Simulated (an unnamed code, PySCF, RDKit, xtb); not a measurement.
# AlSnH2ClF−: a search for the lowest isomer, part 2 of 2

Task: start from the formula AlSnH2ClF− (charge -1), draw up candidate structures, narrow them down in stages, and characterise the one that lies lowest at 298.15 K.

xtb, the unnamed code and PySCF; isolated molecules. Earlier steps stand in the parts before.

## 9. The final energy

Each finalist gets a single point at CCSD(T)/def2-SVPD + MP2/def2-TZVPPD - MP2/def2-SVPD.

c678, CCSD(T)/def2-SVPD:

Contents of input.yaml:

```yaml
crystal:
  periodic: [false, false, false]
  atoms:
    - symbol: Al
      position_ang: [0.303459, 0.654858, 0.201361]
    - symbol: Cl
      position_ang: [0.900079, 2.238912, -1.222962]
    - symbol: F
      position_ang: [1.007860, 1.151863, 1.683892]
    - symbol: Sn
      position_ang: [-1.483214, -1.284747, -0.156051]
    - symbol: H
      position_ang: [-0.663248, -1.692494, -1.688911]
    - symbol: H
      position_ang: [-0.417433, -2.357342, 0.798182]
basis:
  gaussian:
    orbitals: def2-SVPD
correlation:
  method: ccsd_t
  frozen_orbitals: {Al: 5, Sn: 4, F: 1, Cl: 5, H: 0}
total_charge: -1
```

Started as:

```bash
$ dft run input.yaml --threads 2 --pin off --max-ram 4350MiB --events-out events.jsonl --progress --plain --runs-dir runs
```

Output, shortened:

```text
Warning: RAYON_NUM_THREADS=2 ignored (pool sized by the plan → 2); use --threads N
Functional definition: HF
  name "HF"
[...]
1262 factors; integrals over basis functions are off by at most 3.2e-4 eV
[...]
mean field -27626.88775433 eV, -1015.2693987945 hartree, gradient 1.9e-6 eV, S^2 0.000000; 0 other end points of the search recorded, 0 dependent functions left out
15 core orbitals not correlated: weight in the atoms' cores, before any rotation towards them, 1.000 or more for the frozen orbitals, at most 0.000 for the correlated occupied ones
reference -27626.88775433 eV, -1015.2693987945 hartree; 17, 17 occupied and 90, 90 virtual orbitals, 1262 factors
second order -14.53909848 eV of doubles, -0.00000000 eV of singles
cycle   1  -15.07240196 eV  change   -5.3e-1 eV  update   1.1e-1
[...]
cycle  10  -15.56830225 eV  change   -1.2e-5 eV  update   2.7e-5
perturbative correction -0.46204290 eV, -0.0169797633 hartree
Total energy: -27642.91809947 eV, -1015.8585031128 hartree
```

It took 19 s on 2 threads of Intel Xeon Platinum 8375C at 2.90GHz (Ice Lake), shared host; peak memory 0.7 GiB.

## 10. c678 at MP2/def2-TZVPPD

Contents of input.yaml:

```yaml
crystal:
  periodic: [false, false, false]
  atoms:
    - {symbol: Al, position_ang: [0.303459, 0.654858, 0.201361]}
    - {symbol: Cl, position_ang: [0.900079, 2.238912, -1.222962]}
    - {symbol: F, position_ang: [1.007860, 1.151863, 1.683892]}
    - {symbol: Sn, position_ang: [-1.483214, -1.284747, -0.156051]}
    - {symbol: H, position_ang: [-0.663248, -1.692494, -1.688911]}
    - {symbol: H, position_ang: [-0.417433, -2.357342, 0.798182]}
basis:
  gaussian: {orbitals: def2-TZVPPD.json}
total_charge: -1
correlation: {method: mp2, frozen_orbitals: {Al: 5, Sn: 4, F: 1, Cl: 5, H: 0}}
```

The basis set def2-TZVPPD is read from a file made from the Basis Set Exchange's data (not shown).

Started as:

```bash
$ dft run input.yaml --threads 2 --pin off --max-ram 4350MiB --events-out events.jsonl --progress --plain --runs-dir runs
```

Output:

```text
Warning: RAYON_NUM_THREADS=2 ignored (pool sized by the plan → 2); use --threads N
[... 2 set-up lines as earlier in the session ...]
  exchange = exact_x
  correlation = 0
1520 factors; integrals over basis functions are off by at most 6.6e-4 eV
mean field evaluation 1: about -27635.3568 eV, gradient 1.8e1 eV
mean field evaluation 2: about -27635.4487 eV, gradient 1.8e1 eV
mean field evaluation 4: about -27636.6753 eV, gradient 2.3e0 eV
mean field evaluation 8: about -27636.7126 eV, gradient 2.7e-1 eV
mean field evaluation 16: about -27636.7132 eV, gradient 1.1e-6 eV
mean field -27636.71320665 eV, -1015.6304775073 hartree, gradient 1.1e-6 eV, S^2 0.000000; 0 other end points of the search recorded, 0 dependent functions left out
15 core orbitals not correlated: weight in the atoms' cores, before any rotation towards them, 1.000 or more for the frozen orbitals, at most 0.000 for the correlated occupied ones
reference -27636.71320665 eV, -1015.6304775073 hartree; 17, 17 occupied and 197, 197 virtual orbitals, 1520 factors
second order -23.52264620 eV of doubles, -0.00000000 eV of singles
Total energy: -27660.23585284 eV, -1016.4949188108 hartree
```

Run time: 8.4 s. Hardware: 2 threads of Intel Xeon Platinum 8375C at 2.90GHz (Ice Lake), shared host; peak memory 0.6 GiB.

## 11. c315b at CCSD(T)/def2-SVPD

Contents of input.yaml:

```yaml
basis:
  gaussian:
    orbitals: def2-SVPD
crystal:
  periodic: [false, false, false]
  atoms:
    - {symbol: Al, position_ang: [-1.056145, 0.615479, 0.434516]}
    - {symbol: Cl, position_ang: [-0.729194, -0.224413, -1.578989]}
    - {symbol: F, position_ang: [0.367238, 1.435342, 0.925008]}
    - {symbol: Sn, position_ang: [-3.001137, 2.564479, 0.308447]}
    - {symbol: H, position_ang: [-1.509892, -0.535317, 1.453493]}
    - {symbol: H, position_ang: [-4.697947, 2.112683, 0.103820]}
total_charge: -1
magnetization:
  spin_polarized: true
  initial_magnetization: 2
correlation:
  method: ccsd_t
  frozen_orbitals: {Al: 5, Sn: 4, F: 1, Cl: 5, H: 0}
scf:
  omitted_lower_state_checks: [cluster_reference]
```

Started as:

```bash
$ dft run input.yaml --threads 2 --pin off --max-ram 4350MiB --events-out events.jsonl --progress --plain --runs-dir runs
```

Output, shortened:

```text
Warning: RAYON_NUM_THREADS=2 ignored (pool sized by the plan → 2); use --threads N
[... 2 set-up lines as earlier in the session ...]
[...]
1262 factors; integrals over basis functions are off by at most 8.7e-4 eV
[...]
mean field -27627.23499507 eV, -1015.2821596562 hartree, gradient 2.7e-6 eV, S^2 2.016567; 0 other end points of the search recorded, 0 dependent functions left out
15 core orbitals not correlated: weight in the atoms' cores, before any rotation towards them, 1.000 or more for the frozen orbitals, at most 0.000 for the correlated occupied ones
reference -27627.23499507 eV, -1015.2821596562 hartree; 18, 16 occupied and 89, 91 virtual orbitals, 1262 factors
second order -13.84920272 eV of doubles, -0.00000000 eV of singles
cycle   1  -14.43064411 eV  change   -5.8e-1 eV  update   1.0e-1
[...]
cycle  11  -14.90870386 eV  change    2.5e-5 eV  update   4.2e-5
perturbative correction -0.38937337 eV, -0.0143092075 hartree
Total energy: -27642.53307230 eV, -1015.8443536251 hartree
Checks for a lower state left out: cluster_reference
```

Run time: 60 s. Hardware: 2 threads of Intel Xeon Platinum 8375C at 2.90GHz (Ice Lake), shared host; peak memory 1.6 GiB.

## 12. Free energies and the winner

Energies in kcal/mol from c678; G adds the thermal terms to the CCSD(T)/def2-SVPD + MP2/def2-TZVPPD - MP2/def2-SVPD energy.

| label | SMILES | spin | r2SCAN-D4/def2-SVPD, relaxed | HF/def2-SVPD | MP2/def2-SVPD | CCSD(T)/def2-SVPD + MP2/def2-TZVPPD - MP2/def2-SVPD | G | share at equilibrium | T1 |
| --- | --- | --- | --- | --- | --- | --- | --- | --- | --- |
| c678 | [F][Al]([Cl])[SnH2-] | singlet | 0.0 | 0.0 | 0.0 | 0.0 | 0.0 | 100.0 % | 0.015 |
| c315b | [F][Al@H-]([Cl])[SnH] | triplet | 9.2 | -8.0 | 7.9 | 12.6 | 11.9 | < 0.1 % | 0.013 |
| c128b | [F][AlH]1[H][Sn]1[Cl] ‡ | singlet | 10.7 | 10.8 | 11.9 | 12.9 | 13.9 | < 0.1 % | 0.014 |

‡ marks the bonded skeleton alone, with all bonds drawn single: no Lewis structure was assigned that passes a check against the bond lengths.

Lowest found: c678, `[F][Al]([Cl])[SnH2-]`, a singlet of point group C1. Bond lengths: Al1–Cl2 2.212 Å, Al1–F3 1.715 Å, Al1–Sn4 2.661 Å, Sn4–H5 1.786 Å, Sn4–H6 1.788 Å. Angles: Cl2–Al1–F3 103.8°, Cl2–Al1–Sn4 128.1°, F3–Al1–Sn4 127.1°, Al1–Sn4–H5 88.5°, Al1–Sn4–H6 88.0°, H5–Sn4–H6 92.7°.

```xyz
6

Al    0.3035    0.6549    0.2014
Cl    0.9001    2.2389   -1.2230
F     1.0079    1.1519    1.6839
Sn   -1.4832   -1.2847   -0.1561
H    -0.6632   -1.6925   -1.6889
H    -0.4174   -2.3573    0.7982
```

## 13. Density, orbitals and dipole (PBE0/def2-TZVPD)

Contents of input.yaml:

```yaml
crystal:
  periodic: [false, false, false]
  atoms:
    - {symbol: Al, position_ang: [0.303459, 0.654858, 0.201361]}
    - {symbol: Cl, position_ang: [0.900079, 2.238912, -1.222962]}
    - {symbol: F, position_ang: [1.007860, 1.151863, 1.683892]}
    - {symbol: Sn, position_ang: [-1.483214, -1.284747, -0.156051]}
    - {symbol: H, position_ang: [-0.663248, -1.692494, -1.688911]}
    - {symbol: H, position_ang: [-0.417433, -2.357342, 0.798182]}
basis:
  gaussian: {orbitals: def2-TZVPD}
total_charge: -1
hamiltonian: {xc: pbe0}
output: {forces: true, orbitals: {seedname: orbitals}}
```

Started as:

```bash
$ dft run input.yaml --threads 2 --pin off --max-ram 4350MiB --events-out events.jsonl --progress --plain --runs-dir runs
```

Output, shortened:

```text
Warning: RAYON_NUM_THREADS=2 ignored (pool sized by the plan → 2); use --threads N
Functional definition: PBE0
  name "PBE0"
[...]
1389 factors; their error is unknown
[...]
mean field -27698.58700485 eV, -1017.9042976515 hartree, gradient 1.8e-5 eV, S^2 0.000000; 0 other end points of the search recorded, 0 dependent functions left out
[...]
reference -27698.58705064 eV, -1017.9042993344 hartree; 32, 32 occupied and 171, 171 virtual orbitals, 1389 factors
Total energy: -27698.58705064 eV, -1017.9042993344 hartree
Atom 0 at     0.303459     0.654858     0.201361 Å, force     0.359890     0.463132     0.438806 eV/Å
Atom 1 at     0.900079     2.238912    -1.222962 Å, force    -0.060728    -0.191724     0.157958 eV/Å
Atom 2 at     1.007860     1.151863     1.683892 Å, force    -0.261182    -0.205419    -0.580513 eV/Å
Atom 3 at    -1.483214    -1.284747    -0.156051 Å, force     0.039878    -0.115743    -0.036642 eV/Å
Atom 4 at    -0.663248    -1.692494    -1.688911 Å, force    -0.035379     0.017069     0.038806 eV/Å
Atom 5 at    -0.417433    -2.357342     0.798182 Å, force    -0.042479     0.032685    -0.018415 eV/Å
Dipole moment:    -0.261330    -0.064936    -0.016248 e Å
```

Wall time 7.5 s (2 threads of Intel Xeon Platinum 8375C at 2.90GHz (Ice Lake), shared host); peak memory 0.59 GiB.

## 14. Frequencies after a tight-binding relaxation (GFN2-xTB)

Contents of start.xyz:

```xyz
6
c678
Al     0.303459     0.654858     0.201361
Cl     0.900079     2.238912    -1.222962
F      1.007860     1.151863     1.683892
Sn    -1.483214    -1.284747    -0.156051
H     -0.663248    -1.692494    -1.688911
H     -0.417433    -2.357342     0.798182
```

Started as:

```bash
$ xtb start.xyz --gfn 2 --ohess tight --chrg -1
```

Output, shortened:

```text
* xtb version 6.7.1
[...]
          :  # basis functions                  36          :
[...]
          :  # electrons                        24          :
[...]
          :  Hamiltonian                  GFN2-xTB          :
[...]
          :  net charge                         -1          :
          :  unpaired electrons                  0          :
[...]
   *** convergence criteria satisfied after 15 iterations ***
[...]
   *** GEOMETRY OPTIMIZATION CONVERGED AFTER 45 ITERATIONS ***
[...]
   *** convergence criteria satisfied after 3 iterations ***
[...]
         ::                     SUMMARY                     ::
         :::::::::::::::::::::::::::::::::::::::::::::::::::::
         :: total energy             -13.893450580705 Eh    ::
         :: gradient norm              0.000185836946 Eh/a0 ::
         :: HOMO-LUMO gap              3.793709597453 eV    ::
         ::.................................................::
         :: SCC energy               -13.916379054102 Eh    ::
         :: -> isotropic ES            0.127994481604 Eh    ::
         :: -> anisotropic ES          0.003641999631 Eh    ::
         :: -> anisotropic XC         -0.001087455358 Eh    ::
         :: -> dispersion             -0.005199316470 Eh    ::
         :: repulsion energy           0.022928473397 Eh    ::
         :: add. restraining           0.000000000000 Eh    ::
         :: total charge              -1.000000000000 e     ::
         :::::::::::::::::::::::::::::::::::::::::::::::::::::
[...]
        12        2.0000           -0.1800164              -4.8985 (HOMO)
        13                         -0.0406000              -1.1048 (LUMO)
[...]
     #   Z          covCN         q      C6AA      α(0)
     1  13 Al       2.347     0.324   105.127    21.690
     2  17 Cl       0.767    -0.433   113.140    16.271
     3   9 F        0.671    -0.350    12.923     4.244
     4  50 Sn       2.675    -0.080   409.596    40.065
     5   1 H        0.880    -0.227    13.173     5.682
     6   1 H        0.886    -0.235    13.938     5.843
[...]
          | TOTAL ENERGY              -13.893450580750 Eh   |
          | TOTAL ENTHALPY            -13.871686734079 Eh   |
          | TOTAL FREE ENERGY         -13.914201691028 Eh   |
          | GRADIENT NORM               0.000185882839 Eh/α |
[...]
```

## 15. Electronic excitations (TD-B3LYP/def2-SVPD)

An in-house driver calls PySCF's response routines at TD-B3LYP/def2-SVPD; it has no typed input.

Output:

```text
coarse grid: 30944 points
cycle   1  E = -1016.1320230272  dE = -2.128e+01  |g| = 2.689e+00  |ddm| = 1.278e+01
cycle   2  E = -964.0763038114  dE =  5.206e+01  |g| = 1.018e+01  |ddm| = 1.134e+02
cycle   3  E = -1017.8430029409  dE = -5.377e+01  |g| = 8.067e-01  |ddm| = 1.135e+02
cycle   4  E = -1017.8400134220  dE =  2.990e-03  |g| = 9.633e-01  |ddm| = 1.817e+00
cycle   5  E = -1018.0125294901  dE = -1.725e-01  |g| = 7.036e-02  |ddm| = 7.041e-01
cycle   6  E = -1018.0141917264  dE = -1.662e-03  |g| = 4.350e-02  |ddm| = 1.882e-01
cycle   7  E = -1018.0148874543  dE = -6.957e-04  |g| = 7.272e-03  |ddm| = 6.729e-02
cycle   8  E = -1018.0149039459  dE = -1.649e-05  |g| = 2.099e-03  |ddm| = 1.433e-02
cycle   9  E = -1018.0149054550  dE = -1.509e-06  |g| = 5.687e-04  |ddm| = 4.418e-03
final grid: 60032 points
cycle  10  E = -1018.0147847499  dE = -3.367e-08  |g| = 6.571e-04  |ddm| = 3.093e-03
cycle  11  E = -1018.0147846470  dE =  1.029e-07  |g| = 8.100e-04  |ddm| = 2.722e-03
cycle  12  E = -1018.0147849503  dE = -3.033e-07  |g| = 6.434e-05  |ddm| = 1.543e-03
cycle  13  E = -1018.0147849519  dE = -1.588e-09  |g| = 9.826e-06  |ddm| = 1.098e-04
cycle  14  E = -1018.0147849519  dE = -8.868e-12  |g| = 6.394e-06  |ddm| = 1.267e-05
converged SCF energy = -1018.0147849519

Static polarisability (au): isotropic 126.206, principal 101.956 107.210 169.451

Singlet excitations
state   eV       nm        f      main configurations
  1   3.6491    339.8   0.18647   H->L+1 0.51, H->L 0.46
  2   3.9178    316.5   0.12003   H->L+1 0.45, H->L 0.45
  3   4.5042    275.3   0.01164   H->L+2 0.97
  4   4.6276    267.9   0.12525   H-1->L 0.89
  5   4.7213    262.6   0.02583   H->L+3 0.91
  6   4.7940    258.6   0.05668   H->L+4 0.73, H-1->L+1 0.16
  7   5.1568    240.4   0.28100   H-1->L+1 0.75, H->L+4 0.15
  8   5.3301    232.6   0.00280   H-2->L 0.55, H->L+5 0.29, H-1->L+2 0.13

Triplet excitations (Tamm-Dancoff, eV): 2.7464 3.5010 3.9737
```

The roots found:

| excited state | energy (eV) | strength |
| --- | --- | --- |
| 1 | 3.649 | 0.1865 |
| 2 | 3.918 | 0.1200 |
| 3 | 4.504 | 0.0116 |
| 4 | 4.628 | 0.1253 |
| 5 | 4.721 | 0.0258 |
| 6 | 4.794 | 0.0567 |
| 7 | 5.157 | 0.2810 |
| 8 | 5.330 | 0.0028 |

## 16. One electron fewer at the same geometry (PBE0/def2-TZVPD)

input.yaml, as its differences from that of step 13:

```diff
@@ -11,4 +11,3 @@
   gaussian: {orbitals: def2-TZVPD}
-total_charge: -1
+magnetization: {spin_polarized: true, initial_magnetization: 1}
 hamiltonian: {xc: pbe0}
-output: {forces: true, orbitals: {seedname: orbitals}}
```

Started as:

```bash
$ dft run input.yaml --threads 2 --pin off --max-ram 4350MiB --events-out events.jsonl --progress --plain --runs-dir runs
```

Output:

```text
Warning: RAYON_NUM_THREADS=2 ignored (pool sized by the plan → 2); use --threads N
[... 2 set-up lines as earlier in the session ...]
  parameter a = 0.25
  parameter kappa = 0.804
  parameter beta = 0.06672455060314922
  exchange = (1 - a)*pbe_x(kappa = kappa, mu = beta*pi^2/3) + a*exact_x
  correlation = pbe_c(beta = beta)
1389 factors; their error is unknown
mean field evaluation 1: about -27691.8323 eV, gradient 3.0e1 eV
mean field evaluation 2: about -27674.7486 eV, gradient 7.5e1 eV
mean field evaluation 4: about -27695.0479 eV, gradient 3.7e0 eV
mean field evaluation 8: about -27695.2305 eV, gradient 1.5e-1 eV
mean field evaluation 16: about -27695.2306 eV, gradient 4.0e-4 eV
mean field -27695.23060974 eV, -1017.7809524064 hartree, gradient 4.4e-5 eV, S^2 0.757037; 2 other end points of the search recorded, 0 dependent functions left out
reference -27695.23066238 eV, -1017.7809543408 hartree; 32, 31 occupied and 171, 172 virtual orbitals, 1389 factors
Total energy: -27695.23066238 eV, -1017.7809543408 hartree
```

Wall time 16 s (2 threads of Intel Xeon Platinum 8375C at 2.90GHz (Ice Lake), shared host); peak memory 0.76 GiB.

Difference from the parent: 3.36 eV.

## 17. The triplet at the same geometry (PBE0/def2-TZVPD)

input.yaml, as its differences from that of step 16:

```diff
@@ -10,4 +10,9 @@
 basis:
-  gaussian: {orbitals: def2-TZVPD}
-magnetization: {spin_polarized: true, initial_magnetization: 1}
-hamiltonian: {xc: pbe0}
+  gaussian:
+    orbitals: def2-TZVPD
+total_charge: -1
+magnetization:
+  spin_polarized: true
+  initial_magnetization: 2
+hamiltonian:
+  xc: {name: PBE0}
```

Started as:

```bash
$ dft run input.yaml --threads 2 --pin off --max-ram 4350MiB --events-out events.jsonl --progress --plain --runs-dir runs
```

Output, shortened:

```text
Warning: RAYON_NUM_THREADS=2 ignored (pool sized by the plan → 2); use --threads N
[... 7 set-up lines as earlier in the session ...]
1389 factors; their error is unknown
mean field evaluation 1: about -27694.1151 eV, gradient 1.2e1 eV
mean field evaluation 2: about -27694.0224 eV, gradient 1.5e1 eV
mean field evaluation 4: about -27695.7205 eV, gradient 1.4e0 eV
mean field evaluation 8: about -27695.7430 eV, gradient 1.6e-1 eV
mean field evaluation 16: about -27695.8658 eV, gradient 2.6e-3 eV
mean field evaluation 32: about -27695.3516 eV, gradient 3.3e0 eV
mean field -27695.86579364 eV, -1017.8042949843 hartree, gradient 2.4e-5 eV, S^2 2.003891; 5 other end points of the search recorded, 0 dependent functions left out
reference -27695.86584553 eV, -1017.8042968912 hartree; 33, 31 occupied and 170, 172 virtual orbitals, 1389 factors
Total energy: -27695.86584553 eV, -1017.8042968912 hartree
```

It took 16 s on 2 threads of Intel Xeon Platinum 8375C at 2.90GHz (Ice Lake), shared host; peak memory 0.77 GiB.

It lies 2.72 eV above the singlet.

## 18. Stability of the closed-shell solution (PBE0/def2-SVP)

Contents of input.py:

```python
# [F][Al]([Cl])[SnH2-]
from pyscf import gto, dft

molecule = gto.M(
    atom=[
    ('Al', (0.303459, 0.654858, 0.201361)),
    ('Cl', (0.900079, 2.238912, -1.222962)),
    ('F', (1.007860, 1.151863, 1.683892)),
    ('Sn', (-1.483214, -1.284747, -0.156051)),
    ('H', (-0.663248, -1.692494, -1.688911)),
    ('H', (-0.417433, -2.357342, 0.798182)),
],
    basis='def2-svp',
    verbose=3,
    charge=-1,
    ecp={'Sn': 'def2-svp'},
    spin=0,
    max_memory=3100,
)

ks = dft.RKS(molecule, xc='pbe0')
ks = ks.density_fit(auxbasis='def2-universal-jkfit')
ks.max_cycle = 100
ks.grids.level = 3
ks.kernel()
if not ks.converged:
    ks = ks.newton().run(ks.mo_coeff, ks.mo_occ)

etot = ks.e_tot
print(f'total energy: {etot:.8f} hartree')
mo_i, mo_e, stable_i, stable_e = ks.stability(internal=True, external=True, return_status=True)
print('stable: internal', stable_i, 'external', stable_e)
```

Started as:

```bash
$ OMP_NUM_THREADS=2 python input.py
```

Output:

```text
converged SCF energy = -1017.51893888358
total energy: -1017.51893888 hartree
<class 'pyscf.df.df_jk.DFRKS'> wavefunction is stable in the internal stability analysis
<class 'pyscf.df.df_jk.DFRKS'> wavefunction is stable in the real -> complex stability analysis
<class 'pyscf.df.df_jk.DFRKS'> wavefunction is stable in the RHF/RKS -> UHF/UKS stability analysis
stable: internal True external True
```

## 19. What came out

This closing draws on all 2 parts.

| quantity | value |
| --- | --- |
| lowest structure found | [F][Al]([Cl])[SnH2-], singlet, C1 |
| next finalist | [F][Al@H-]([Cl])[SnH], triplet, 11.9 kcal/mol higher in G |
| share at equilibrium, among the finalists | 100.0 % |
| funnel | 20 starts, 13 minima at GFN2-xTB, 10 screening runs, 5 relaxed, 3 ranked |
| harmonic wavenumbers, lowest and highest (r2SCAN-D4/def2-SVPD) | 65 and 1643 cm⁻¹ |
| rotational constants, same geometry | 0.1391, 0.02599, 0.02209 cm⁻¹ |
| HOMO energy (PBE0/def2-TZVPD) | -1.65 eV |
| LUMO energy (PBE0/def2-TZVPD) | 2.74 eV |
| HOMO–LUMO gap (to an unbound level, set by the basis) (PBE0/def2-TZVPD) | 4.38 eV |
| lowest excitation (TD-B3LYP/def2-SVPD) | 3.65 eV (f = 0.186) |
| strongest of the states computed, same level | 5.16 eV (f = 0.281) |
| lowest triplet excitation, same level, Tamm-Dancoff | 2.75 eV |
| vertical detachment energy | 3.36 eV |
| vertical triplet less singlet | +2.72 eV |

**Reading.** The search ends on `[F][Al]([Cl])[SnH2-]`. Among the finalists first place is clear (11.9 kcal/mol); structures outside the list aren't covered. r2SCAN-D4/def2-SVPD, relaxed and MP2/def2-SVPD already put its bonding pattern lowest among the structures in one piece; HF/def2-SVPD favours the triplet [F][Al@H-]([Cl])[SnH]. Spin-orbit coupling, which matters for elements this heavy, is left out. In an anion, excitations above the detachment energy lie in the continuum and hang on the basis, so they needn't be bound states. Lowest found is not proven lowest: the search is finite, and each finalist counts with one conformer. Patterns outside the rules of the enumeration were met only by chance.
